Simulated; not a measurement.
# Ir3Rh2: a closer look at a trial structure, part 2 of 2

This session takes a relaxed cell of Ir3Rh2 and sets out to see whether it has a gap, which orbitals make up the states near it and how charge is shared and see how the gap depends on the functional.

DFT PBE, scalar-relativistic, plane waves, PAW. The steps go on from the part before.

## (3) Level of theory: r2SCAN

File input.yaml:

```yaml
crystal:
  lattice:
    - [2.7399671469, 0.0, 0.0]
    - [-1.3699835734, 2.3728811547, 0.0]
    - [0.0, 0.0, 22.1164517888]
  atoms:
    - { symbol: Ir, position: [0.3333333333, 0.6666666667, 0.75] }
    - { symbol: Ir, position: [0.3333333333, 0.6666666667, 0.1495553274] }
    - { symbol: Ir, position: [0.3333333333, 0.6666666667, 0.3504446726] }
    - { symbol: Ir, position: [0.6666666667, 0.3333333333, 0.8504446726] }
    - { symbol: Ir, position: [0.6666666667, 0.3333333333, 0.25] }
    - { symbol: Ir, position: [0.6666666667, 0.3333333333, 0.6495553274] }
    - { symbol: Rh, position: [0.3333333333, 0.6666666667, 0.9499671157] }
    - { symbol: Rh, position: [0.3333333333, 0.6666666667, 0.5500328843] }
    - { symbol: Rh, position: [0.6666666667, 0.3333333333, 0.0500328843] }
    - { symbol: Rh, position: [0.6666666667, 0.3333333333, 0.4499671157] }
basis:
  ecutwfc: 500
kpoints:
  mp_grid: { grid: [18, 18, 2] }
  band_path:
    path:
      - [[0.0, 0.0, 0.0], [0.5, 0.0, 0.0], [0.33333333, 0.33333333, 0.0], [0.0, 0.0, 0.0], [0.0, 0.0, 0.5], [0.5, 0.0, 0.5], [0.33333333, 0.33333333, 0.5], [0.0, 0.0, 0.5]]
      - [[0.5, 0.0, 0.5], [0.5, 0.0, 0.0]]
      - [[0.33333333, 0.33333333, 0.5], [0.33333333, 0.33333333, 0.0]]
    npoints: 14
hamiltonian:
  xc: r2scan
scf:
  occupations: { method: gaussian, width: 0.1 }
  n_extra_bands: 25
output:
  forces: true
  stress: true
  eigenvalues: true
  populations: true
  dos: { projected: true, de: 0.02, nscf_kmesh: { grid: [22, 22, 3] } }
  bader: true
  write_density: true
  write_potential: true
  elf: true
  volumetric_format: npy
```

Started as:

```sh
$ dft run input.yaml --threads 1 --pin off --max-ram 2560MiB --backend cpu --events-out ev --progress --plain --runs-dir out
```

The program printed:

```text
Warning: RAYON_NUM_THREADS=1 ignored (pool sized by the plan → 1); use --threads N
scf.n_extra_bands = 25 over 85 filled bands (N_el = 170.0): the run solves 110 bands
Engine: dft, aarch64-unknown-linux-gnu
Pseudopotentials: kind: paw
Pseudopotential: Ir, paw, valence charge 17, recommended cutoff 500 eV (meta_gga), Ir.paw
Pseudopotential: Rh, paw, valence charge 17, recommended cutoff 500 eV (meta_gga), Rh.paw
Functional definition: r2SCAN
  parameter k0 = 0.174
  parameter k1 = 0.065
  parameter a1 = 4.9479
  exchange = r2scan_x(k0 = k0, k1 = k1, a1 = a1)
  correlation = r2scan_c
Crystal: 10 atoms, lattice volume = 143.793 Å³
Basis set: ecut = 500 eV, 3549 PW (Γ), exchange–correlation on 80×80×648 points (64 copies of the dense FFT grid, shifted against one another)
Bands: 110, of which v1, the nominal top of the filled ones, is band 85 counted from 1 (84 counted from 0)
Symmetry: 24 space group operations
Space group: P63/mmc (ITA 194), of the structure as read, at distance tolerance 5.2e-5 Å
k-points: 74 of 648
Non-local potential: Ir, projectors of the file, l = 0: 3, l = 1: 2, l = 2: 2, l = 3: 1
Non-local potential: Rh, projectors of the file, l = 0: 3, l = 1: 2, l = 2: 2, l = 3: 1
PAW form: soft (Blöchl's): semilocal exchange-correlation on the pseudo side does not see the compensation charge
PAW frozen core: Ir, regenerated for the run's functional (the file was generated under x = pbe(κ = 0.804, μ = 0.2195149727645171), c = pbe(β = 0.06672455060314922))
PAW frozen core: Rh, regenerated for the run's functional (the file was generated under x = pbe(κ = 0.804, μ = 0.2195149727645171), c = pbe(β = 0.06672455060314922))
PAW one-centre angular grid: Ir, 590 points (default); XC on 160 Gauss nodes
PAW one-centre angular grid: Rh, 590 points (default); XC on 160 Gauss nodes
Initial density: superposition of atomic densities (neutral atoms: chi_scale 0, normalization atom), corrected by the library's trained network
Initial wavefunctions: pseudopotential atomic-orbital guess
Functional: x = r2scan, c = r2scan; τ floored in thin density (d = 2e-4 eV/Å³)
SCF iter   1: F=—  HF=-97352.597409 eV  |F-HF|=—  |Δ(HF+E_count)|=         —  Δρ=1.30e-2  dr2=3.40e-1  dr2_τ=2.11e-1  ethr=1.77e-3  ⟨swp⟩=5.6  Hψ=27844  notcnv=0  defer=444
preconditioner: auto → Kerker (q_TF=auto, 2.805 Å⁻¹)  [metal: Δε(μ)=0.001 eV  Ē_g=9.570 eV  σ=0.100 eV  W_gap=0.01  n_scr=60 (ndim 8)  ℏωp=29.4 eV  f_vac=0.000  D(μ)=12.38/eV (n_scr^D=152)]
SCF iter   2: F=—  HF=-97352.798999 eV  |F-HF|=—  |Δ(HF+E_count)|=   2.02e-1  Δρ=1.04e-2  dr2=6.96e-1  dr2_τ=2.65e-2  ethr=2.00e-4  ⟨swp⟩=1.5  Hψ=9626  notcnv=0  defer=857
SCF iter   3: F=—  HF=-97352.790077 eV  |F-HF|=—  |Δ(HF+E_count)|=   8.92e-3  Δρ=5.88e-3  dr2=2.04e-2  dr2_τ=3.63e-3  ethr=2.00e-4  ⟨swp⟩=1.1  Hψ=7138  notcnv=0  defer=857
SCF iter   4: F=—  HF=-97352.800392 eV  |F-HF|=—  |Δ(HF+E_count)|=   1.03e-2  Δρ=2.52e-3  dr2=2.82e-3  dr2_τ=3.74e-4  ethr=1.20e-5  ⟨swp⟩=2.0  Hψ=9307  notcnv=0  defer=857
SCF iter   5: F=—  HF=-97352.803968 eV  |F-HF|=—  |Δ(HF+E_count)|=   3.58e-3  Δρ=3.59e-4  dr2=4.12e-4  dr2_τ=4.56e-5  ethr=1.66e-6  ⟨swp⟩=2.0  Hψ=10474  notcnv=0  defer=857
SCF iter   6: F=—  HF=-97352.804074 eV  |F-HF|=—  |Δ(HF+E_count)|=   1.06e-4  Δρ=1.52e-4  dr2=3.74e-5  dr2_τ=6.76e-6  ethr=2.42e-7  ⟨swp⟩=2.1  Hψ=9167  notcnv=0  defer=857
SCF iter   7: F=—  HF=-97352.804096 eV  |F-HF|=—  |Δ(HF+E_count)|=   2.20e-5  Δρ=6.64e-5  dr2=1.21e-5  dr2_τ=6.44e-7  ethr=2.20e-8  ⟨swp⟩=2.0  Hψ=10426  notcnv=0  defer=884
SCF iter   8: F=—  HF=-97352.804101 eV  |F-HF|=—  |Δ(HF+E_count)|=   4.15e-6  Δρ=2.55e-5  dr2=4.12e-6  dr2_τ=1.21e-7  ethr=7.11e-9  ⟨swp⟩=2.0  Hψ=9597  notcnv=0  defer=884
SCF iter   9: F=—  HF=-97352.804101 eV  |F-HF|=—  |Δ(HF+E_count)|=   4.12e-7  Δρ=1.06e-5  dr2=3.39e-7  dr2_τ=6.89e-9  ethr=2.43e-9  ⟨swp⟩=1.9  Hψ=7370  notcnv=0  defer=884
SCF iter  10: F=-97352.804101 eV  HF=-97352.804101 eV  |F-HF|=6.39e-9  |Δ(HF+E_count)|=   1.75e-7  Δρ=3.56e-6  dr2=2.27e-8  dr2_τ=8.57e-10  ethr=5.88e-11  ⟨swp⟩=13.7  Hψ=52112  notcnv=0
SCF 1 converged in 10 iterations: F = -97352.804101 eV  dr2 = 2.27e-8
NSCF: frozen V_eff on 129 k-points
NSCF: frozen V_eff on 104 k-points
SCF converged after 10 iterations
Free energy (F): -97352.804101 eV
Harris-Foulkes:  -97352.804101 eV  (|F-HF|=6.39e-9)
Internal energy: -97352.743215 eV  (E = F + TS)
E sigma→0 (E₀):  -97352.773658 eV
Entropy (-TS):   -0.060887 eV (-6.089 meV/atom)
Fermi energy:    23.530038 eV
--- Per-component energies (eV) ---
  E_band       = -1131.193746
  E_kinetic    = 6024.488732
  E_local      = -12991.979644  (includes V_loc(G=0)·N_el)
  E_nonlocal   = 1865.441874
  E_hartree    = 4775.213925
  E_xc         = -2395.943791
  E_vxc        = -3252.222146  (∫ρ·V_xc dr)
  E_paw        = -69914.590698  (= ΣΔE_a)
  E_vpaw       = -2536.478623  (= ΣTr[D̂ρ^β])
  E_aug_tail   = 0.002707  (compensation charges beyond the density's cutoff)
  E_vtau       = 209.124453  (kinetic-family band-sum trace: ∫τ·v_τ [+ j·A + Jᵃ·Aᵃ] dr)
  E_ewald      = -24711.995120
  E_core_change = -3.381199  (= ΣΔE_core)
  E_smearing   = -0.060887  (= −TS)
  E_closure    = -0.000000  (closes the sum)
  Σ components = -97352.804101   (vs F -97352.804101, Δ=0.00e0)
--- Forces (eV/Å), atoms counted from 1 ---
  atom   1  Ir    -0.00000000     0.00000000     0.00000000
  atom   2  Ir    -0.00000000     0.00000000     0.02296679
  atom   3  Ir    -0.00000000     0.00000000    -0.02296679
  atom   4  Ir     0.00000000    -0.00000000    -0.02296679
  atom   5  Ir     0.00000000    -0.00000000     0.00000000
  atom   6  Ir     0.00000000    -0.00000000     0.02296679
  atom   7  Rh    -0.00000000     0.00000000    -0.02996970
  atom   8  Rh    -0.00000000     0.00000000     0.02996970
  atom   9  Rh     0.00000000    -0.00000000     0.02996970
  atom  10  Rh     0.00000000    -0.00000000    -0.02996970
  max |Σ_I F_I| component: 2.78e-17 eV/Å
--- Stress (GPa, compression-positive) ---
       -6.834569       0.000000       0.000000
        0.000000      -6.834569       0.000000
        0.000000       0.000000      -7.101011
  P = ⅓ Tr σ = -6.9234 GPa (-69.234 kbar)
--- Band table (eV; the first three rows and the last of 74) ---
  k-point 0: bands = ["-71.4681", "-71.4681", "-71.3578", "-71.3578", "-71.3521", "-71.3521", "-57.6132", "-57.6132", "-57.5603", "-57.5603", "-27.9949", "-27.9946", "-27.6563", "-27.6551", "-27.4204", "-27.4204", "-27.4204", "-27.4204", "-27.4175", "-27.4166", "-27.2990", "-27.2990", "-27.2990", "-27.2990", "-27.2849", "-27.2849", "-27.2849", "-27.2849", "-24.8737", "-24.8734", "-24.5345", "-24.5344", "-24.4010", "-24.4010", "-24.4010", "-24.4010", "-24.3516", "-24.3516", "-24.3516", "-24.3516", "12.7094", "12.7675", "14.0956", "14.3125", "15.1049", "15.1962", "16.4311", "16.5230", "17.1707", "17.2509", "19.2988", "19.4369", "19.4689", "19.5487", "19.5487", "19.5506", "19.5506", "19.6490", "19.6490", "19.7042", "19.7042", "19.8019", "19.9904", "19.9904", "20.0612", "20.0612", "20.1854", "20.1926", "20.3021", "20.3367", "20.3367", "20.4413", "20.4413", "20.7076", "20.7076", "20.7813", "20.7813", "21.2979", "21.2979", "21.7150", "21.7150", "21.8303", "21.8303", "21.8852", "22.3307", "22.6265", "22.6265", "22.6575", "22.6575", "23.2889", "23.2889", "23.4418", "23.4418", "23.5484", "23.6242", "23.6242", "23.7735", "23.7735", "23.7946", "23.7946", "31.4795", "33.3638", "33.6648", "36.9691", "37.2901", "37.5675", "37.7101", "37.7895", "38.2479", "39.0514"]
  k-point 1: bands = ["-71.4681", "-71.4681", "-71.3578", "-71.3578", "-71.3521", "-71.3521", "-57.6132", "-57.6132", "-57.5603", "-57.5603", "-27.9947", "-27.9947", "-27.6558", "-27.6558", "-27.4204", "-27.4204", "-27.4204", "-27.4204", "-27.4170", "-27.4170", "-27.2990", "-27.2990", "-27.2990", "-27.2990", "-27.2849", "-27.2849", "-27.2849", "-27.2849", "-24.8736", "-24.8736", "-24.5345", "-24.5345", "-24.4010", "-24.4010", "-24.4010", "-24.4010", "-24.3516", "-24.3516", "-24.3516", "-24.3516", "12.7373", "12.7373", "14.1984", "14.1984", "15.1572", "15.1572", "16.4787", "16.4787", "17.2094", "17.2094", "19.3608", "19.3608", "19.5487", "19.5487", "19.5487", "19.5487", "19.5662", "19.5662", "19.6757", "19.6757", "19.6757", "19.6757", "20.0265", "20.0265", "20.0265", "20.0265", "20.1704", "20.1704", "20.3841", "20.3841", "20.3841", "20.3841", "20.7492", "20.7492", "20.7492", "20.7492", "21.0003", "21.0003", "21.4334", "21.4334", "21.4334", "21.4334", "22.2019", "22.2019", "22.2019", "22.2019", "23.0399", "23.0399", "23.0399", "23.0399", "23.1241", "23.1241", "23.5678", "23.5678", "23.5678", "23.5678", "23.7835", "23.7835", "23.7835", "23.7835", "32.0594", "32.0594", "35.3729", "35.3729", "37.5657", "37.5657", "37.7406", "37.7406", "38.8399", "38.8399"]
  k-point 2: bands = ["-71.4667", "-71.4667", "-71.3565", "-71.3565", "-71.3510", "-71.3510", "-57.6109", "-57.6109", "-57.5587", "-57.5587", "-27.9893", "-27.9891", "-27.6572", "-27.6561", "-27.4351", "-27.4351", "-27.4254", "-27.4254", "-27.4221", "-27.4213", "-27.3132", "-27.3132", "-27.3033", "-27.3033", "-27.3032", "-27.3032", "-27.2887", "-27.2887", "-24.8702", "-24.8700", "-24.5371", "-24.5370", "-24.4136", "-24.4136", "-24.4052", "-24.4052", "-24.3661", "-24.3661", "-24.3546", "-24.3546", "12.8323", "12.8894", "14.2155", "14.4320", "15.2241", "15.3154", "16.5250", "16.6269", "17.2512", "17.3377", "19.2467", "19.3488", "19.3769", "19.4276", "19.4369", "19.4691", "19.6368", "19.6388", "19.6413", "19.7307", "19.7782", "19.7876", "19.8544", "19.9631", "20.0764", "20.1535", "20.2088", "20.2307", "20.2580", "20.3971", "20.4272", "20.4327", "20.5158", "20.5662", "20.7564", "20.7752", "20.8577", "21.1874", "21.2314", "21.5360", "21.6753", "21.7436", "21.7533", "21.7875", "21.9903", "22.5475", "22.6040", "22.6327", "22.6499", "22.6898", "23.2887", "23.4386", "23.4480", "23.5681", "23.6457", "23.8111", "23.8227", "24.1155", "24.2703", "24.8967", "31.4640", "33.3744", "33.6823", "37.0122", "37.3198", "37.7707", "37.9012", "37.9926", "38.4205", "39.2209"]
  k-point 73: bands = ["-71.4130", "-71.4130", "-71.3084", "-71.3084", "-71.3084", "-71.3084", "-57.5146", "-57.5146", "-57.5146", "-57.5146", "-27.8982", "-27.8982", "-27.8636", "-27.8636", "-27.8577", "-27.8577", "-27.7161", "-27.7161", "-27.7102", "-27.7102", "-27.6633", "-27.6633", "-27.5575", "-27.5575", "-27.5279", "-27.5279", "-27.4780", "-27.4780", "-24.7825", "-24.7825", "-24.7824", "-24.7824", "-24.7676", "-24.7676", "-24.6650", "-24.6650", "-24.5704", "-24.5704", "-24.5704", "-24.5704", "17.0271", "17.0271", "17.3660", "17.3660", "17.5379", "17.5379", "17.8263", "17.8263", "17.8659", "17.8659", "18.3517", "18.3517", "18.3732", "18.3732", "18.4266", "18.4266", "18.6870", "18.6870", "19.3418", "19.3418", "19.3568", "19.3568", "19.7509", "19.7509", "19.7864", "19.7864", "20.0473", "20.0473", "20.0516", "20.0516", "21.0433", "21.0433", "21.3049", "21.3049", "21.5915", "21.5915", "22.3156", "22.3156", "23.4445", "23.4445", "23.4821", "23.4821", "23.5548", "23.5548", "23.6899", "23.6899", "23.7630", "23.7630", "23.8473", "23.8473", "28.6012", "28.6012", "28.9701", "28.9701", "29.5380", "29.5380", "30.0860", "30.0860", "30.4792", "30.4792", "30.9941", "30.9941", "31.6602", "31.6602", "32.6881", "32.6881", "33.5266", "33.5266", "34.1298", "34.1298"]
--- Löwdin populations: 10 sites ---
  site symbol       q [e]
     0     Ir     16.7918
     1     Ir     16.7720
     2     Ir     16.7720
     3     Ir     16.7720
     4     Ir     16.7918
     5     Ir     16.7720
     6     Rh     16.9419
     7     Rh     16.9419
     8     Rh     16.9419
     9     Rh     16.9419
  spilling = 0.009180 (of n_electrons = 170.000000)
--- Bader charges: 10 sites ---
  site symbol  charge [e]  shift [e]
     0     Ir      0.0071     0.0000
     1     Ir     -0.0394     0.0002
     2     Ir     -0.0394     0.0002
     3     Ir     -0.0394     0.0002
     4     Ir      0.0071     0.0000
     5     Ir     -0.0394     0.0002
     6     Rh      0.0358     0.0002
     7     Rh      0.0358     0.0002
     8     Rh      0.0358     0.0002
     9     Rh      0.0358     0.0002
  estimated error of the sums over rays = 2.7e-4 e
```

Wall time 7.8 min (1 thread of Arm Neoverse V2, shared host); peak memory 1.9 GiB.

By site:

```
atom  Löwdin electrons  Bader charge (e)  Bader volume (Å³)
 Ir1             16.79             +0.01               14.4
 Ir2             16.77             -0.04               14.8
 Ir3             16.77             -0.04               14.8
 Ir4             16.77             -0.04               14.8
 Ir5             16.79             +0.01               14.4
 Ir6             16.77             -0.04               14.8
 Rh7             16.94             +0.04               14.0
 Rh8             16.94             +0.04               14.0
 Rh9             16.94             +0.04               14.0
Rh10             16.94             +0.04               14.0
```

The Löwdin counts miss 1.56 of the 170 electrons, which the atomic orbitals do not span, so they are no charges.

bands.tsv at the labelled points (eV, zero at the Fermi level; the bands nearest the Fermi level):

```tsv
point	band 80	band 81	band 82	band 83	band 84	band 85	band 86	band 87
Γ	-1.81	-1.81	-1.70	-1.70	-1.65	-1.20	-0.90	-0.90
M	0.43	0.50	0.52	0.52	0.82	0.83	0.85	1.06
K	-0.10	-0.10	-0.02	-0.02	0.14	0.14	0.24	0.24
Γ	-1.81	-1.81	-1.70	-1.70	-1.65	-1.20	-0.90	-0.90
A	-2.10	-2.10	-2.10	-1.33	-1.33	-1.33	-1.33	-0.49
L	0.35	0.52	0.52	0.66	0.66	0.85	0.85	1.06
H	-0.09	-0.05	-0.05	0.03	0.03	0.16	0.16	0.23
A	-2.10	-2.10	-2.10	-1.33	-1.33	-1.33	-1.33	-0.49
L	0.35	0.52	0.52	0.66	0.66	0.85	0.85	1.06
M	0.43	0.50	0.52	0.52	0.82	0.83	0.85	1.06
H	-0.09	-0.05	-0.05	0.03	0.03	0.16	0.16	0.23
K	-0.10	-0.10	-0.02	-0.02	0.14	0.14	0.24	0.24
```

Counts of states by energy window (eV from the Fermi level), total and by projection:

```
from  to  total  Ir 6s  Ir 5d  Rh 5s  Rh 4d
  -8  -7   5.45   1.50   3.43   0.18   0.27
  -7  -6   8.87   0.67   6.02   0.72   1.35
  -6  -5  11.05   0.36   6.14   0.62   3.75
  -5  -4  12.83   0.31   6.66   0.39   5.20
  -4  -3  15.44   0.38   8.34   0.30   6.09
  -3  -2  14.50   0.34   6.57   0.33   6.81
  -2  -1   9.51   0.19   4.44   0.19   4.35
  -1   0  10.07   0.15   4.94   0.12   4.66
   0   1  15.37   0.29   8.94   0.21   5.77
   1   2   2.90   0.42   1.37   0.32   0.51
   2   3   2.57   0.52   0.80   0.41   0.33
   3   4   2.38   0.55   0.52   0.39   0.21
   4   5   2.24   0.59   0.33   0.31   0.13
   5   6   2.27   0.59   0.22   0.33   0.10
```

A further 82 or so states lie below the table's range.

Density in a lattice plane of the grid's cell (edges 2.74 and 22.12 Å, at 0.333 of the third edge), which holds Ir and Rh.

Ten even steps from '0' (0.25 e/Å³) to '9' (14.21 e/Å³):
```
010000
000000
000464
000000
010000
000000
000464
000000
010000
000000
000595
000000
010000
000000
000464
000000
010000
000000
000595
000000
```
Columns run along the first of these edges and rows up along the second, over one cell in 6 and 20 even steps from the bottom left corner. Atoms in the plane (fractional): Ir at (0.67, 0.85), Ir at (0.67, 0.25), Ir at (0.67, 0.65), Rh at (0.67, 0.05), Rh at (0.67, 0.45).

ELF in the same plane.

Values, 12 rows by 6 columns:
```
0.22 0.21 0.22 0.28 0.29 0.28
0.31 0.31 0.33 0.65 0.62 0.64
0.37 0.49 0.39 0.27 0.28 0.27
0.31 0.31 0.33 0.66 0.65 0.65
0.22 0.21 0.22 0.28 0.29 0.28
0.24 0.21 0.24 0.23 0.22 0.22
0.22 0.25 0.22 0.38 0.50 0.38
0.31 0.41 0.33 0.27 0.29 0.27
0.37 0.34 0.39 0.67 0.38 0.65
0.31 0.40 0.33 0.27 0.29 0.27
0.22 0.25 0.22 0.39 0.51 0.38
0.25 0.21 0.24 0.22 0.20 0.22
```
Columns run along the first of these edges and rows up along the second, over one cell in 6 and 12 even steps from the bottom left corner. Atoms in the plane (fractional): Ir at (0.67, 0.85), Ir at (0.67, 0.25), Ir at (0.67, 0.65), Rh at (0.67, 0.05), Rh at (0.67, 0.45).

Both are smooth fields of the valence electrons: close to the nuclei they are not physical.

## (4) Comparison of the levels of theory

```
 level  gap (eV)  pressure (GPa)  CPU time  against the first
   PBE      0.00             0.0   4.7 min                × 1
r2SCAN      0.00            -6.9   7.8 min              × 1.7
```

All at the geometry relaxed with the first.

## (5) What came out

What follows sums up all 2 parts.

| quantity | value |
| --- | --- |
| gap | none (metal) |
| states at the Fermi level | 13.23 per eV per cell |
| Bader charges | Ir -0.03 to +0.01, Rh +0.03 e |
| gap (r2SCAN) | none (metal) |
| states at the Fermi level (r2SCAN) | 13.38 per eV per cell |
| Bader charges (r2SCAN) | Ir -0.04 to +0.01, Rh +0.04 e |

**Reading.** There is no gap at this level. Of the projected weight within 0.25 eV of the Fermi level, the largest part is Ir 5d (50 %) and Rh 4d (47 %). Bader charges reach 0.0 e, so charge transfer in this metal is small. All levels find a metal. At this fixed cell r2SCAN gives -6.9 GPa, so it would relax to a smaller volume. These runs have no spin-orbit coupling; with Ir it would split and shift bands.
